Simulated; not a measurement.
# Mg3HO3, 7 atoms: a single-point run on a GPU

Wanted: a converged self-consistent solution for Mg3HO3 in a cell of 7 atoms; the run's time is noted too.

Computed with a development build (DFT, PBE, PAW hard, scalar-relativistic, unless a step's input says otherwise).

## 1. The structure to begin with

It takes space group P4mm (No. 99, tetragonal). The conventional cell has a = 2.980 Å, b = 2.980 Å, c = 22.000 Å, α = 90.00°, β = 90.00°, γ = 90.00°. Mg (site symmetry 4mm) has 5 O at 2.11 Å as nearest neighbours. Around O (site symmetry 4mm) lie 5 Mg at 2.11 Å. O (site symmetry 4mm) has 6 Mg at 2.11 Å as nearest neighbours. Around Mg (site symmetry 4mm) lie 6 O at 2.11 Å. H (site symmetry 4mm) has 4 H at 2.98 Å as nearest neighbours.

As a file:

```
Mg O H
1.0
     2.98000    0.00000    0.00000
     0.00000    2.98000    0.00000
     0.00000    0.00000   22.00000
Mg O H
3 3 1
Direct
  0.00000 0.00000 0.15423
  0.50000 0.50000 0.25000
  0.00000 0.00000 0.34577
  0.50000 0.50000 0.15423
  0.00000 0.00000 0.25000
  0.50000 0.50000 0.34577
  0.00000 0.00000 0.57759
```

## 2. The calculation

The input, input.yaml:

```yaml
accuracy: medium
crystal:
  lattice:
    - [2.9800000000, 0.0000000000, 0.0000000000]
    - [0.0000000000, 2.9800000000, 0.0000000000]
    - [0.0000000000, 0.0000000000, 22.0000000000]
  atoms:
    - { symbol: Mg, position: [0.000000000000, 0.000000000000, 0.154227272727] }
    - { symbol: O, position: [0.500000000000, 0.500000000000, 0.154227272727] }
    - { symbol: O, position: [0.000000000000, 0.000000000000, 0.250000000000] }
    - { symbol: Mg, position: [0.500000000000, 0.500000000000, 0.250000000000] }
    - { symbol: Mg, position: [0.000000000000, 0.000000000000, 0.345772727273] }
    - { symbol: O, position: [0.500000000000, 0.500000000000, 0.345772727273] }
    - { symbol: H, position: [0.000000000000, 0.000000000000, 0.577590909091], spin: 1.0 }
kpoints:
  mp_grid: { grid: [4, 4, 1] }
hamiltonian:
  xc: pbe
  pseudopotentials: { kind: paw, root: pseudopotentials }
magnetization:
  spin_polarized: true
scf:
  occupations: { method: cold, width: 0.02 eV }
  convergence: { dr2_threshold: 1.0e-07 eV }
output:
  optics: {}
```

On the command line:

```console
> dft run input.yaml --threads 8 --events-out ev
```

The file ev holds the program's event stream: a line an event, wall_s in seconds from launch. This is an excerpt: events on set-up of hardware, phases and memory, routine notices, empty fields, the tables of k points, levels and occupations and some bookkeeping fields are left out, and numbers are rounded. The stream was stored slimmed: long arrays are kept only as their count, sum of squares and largest size, and of events that repeat many times not all were kept.

ev, shortened:

```text
{"event":"step_started","wall_s":0.022,"data":{"kind":"scf"}}
{"event":"scf_started","wall_s":0.247,"data":{"index":0,"role":"production"}}
[...]
{"event":"optics/k_sum","wall_s":4.161,"data":{"summed":0,"total":6}}
{"event":"optics/k_sum","wall_s":8.465,"data":{"summed":1,"total":6}}
{"event":"optics/k_sum","wall_s":8.466,"data":{"summed":2,"total":6}}
{"event":"optics/k_sum","wall_s":8.466,"data":{"summed":3,"total":6}}
{"event":"optics/k_sum","wall_s":8.466,"data":{"summed":4,"total":6}}
{"event":"optics/k_sum","wall_s":8.466,"data":{"summed":5,"total":6}}
{"event":"optics/k_sum","wall_s":8.466,"data":{"summed":6,"total":6}}
{"event":"optics/k_sum","wall_s":8.470,"data":{"summed":0,"total":6}}
{"event":"optics/k_sum","wall_s":8.665,"data":{"summed":1,"total":6}}
{"event":"optics/k_sum","wall_s":8.665,"data":{"summed":2,"total":6}}
{"event":"optics/k_sum","wall_s":8.665,"data":{"summed":3,"total":6}}
{"event":"optics/k_sum","wall_s":8.665,"data":{"summed":4,"total":6}}
{"event":"optics/k_sum","wall_s":8.665,"data":{"summed":5,"total":6}}
{"event":"optics/k_sum","wall_s":8.665,"data":{"summed":6,"total":6}}
{"event":"finished","wall_s":10.575,"data":{"n_iterations":11,"converged":true,"free_energy_ev":-7495.103506,"memory":{"peak_rss_gib":2.221558}}}
{"event":"device_alloc_peak","wall_s":10.598,"data":{"alloc_peak_gib":[5.668815]}}
{"event":"step_finished","wall_s":10.598,"data":{"kind":"scf"}}
```

Wall time 11 s (1 × NVIDIA GB300 with 8 threads of Arm Neoverse V2 (Grace), shared host); peak host memory 2.2 GiB. GPU memory at its peak: 5.7 GiB.

## 3. What the events give

Residual in the first SCF:

pass, log10 dr2 and a bar:
```
        1        1.3 ##############################
        2        0.3 ##########################
        3       -0.4 ########################
        4       -1.4 ####################
        5       -2.6 #################
        6       -3.2 ##############
        7       -3.9 ############
        8       -4.2 ###########
        9       -5.9 #####
       10       -6.3 ####
       11       -7.4
```

The clock, by part of the run:

```
       stage  seconds  share (%)
    start-up     0.25          2
   first SCF      3.8         36
all after it      6.5         61
```

## 4. What came out

```
                        quantity                                                                           value
  time per pass of the first SCF                                                                          0.35 s
                     free energy                                              -7495.1035 eV (-1070.7291 eV/atom)
            electrons solved for                                                                              49
               SCF passes in all                                                                              11
total and absolute magnetisation                                                                   1.00, 1.00 μB
                    site moments                                          Mg -0.00 to +0.00, O +0.00, H +0.88 μB
                       wall time  11 s (1 × NVIDIA GB300 with 8 threads of Arm Neoverse V2 (Grace), shared host)
```

Of the time up to the last event, 61 % went to the work after the first SCF. The moments add up almost wholly; this is the state that this run reached, and no search of other orders stands behind it. With one magnetic atom in the cell no antiparallel order can form.
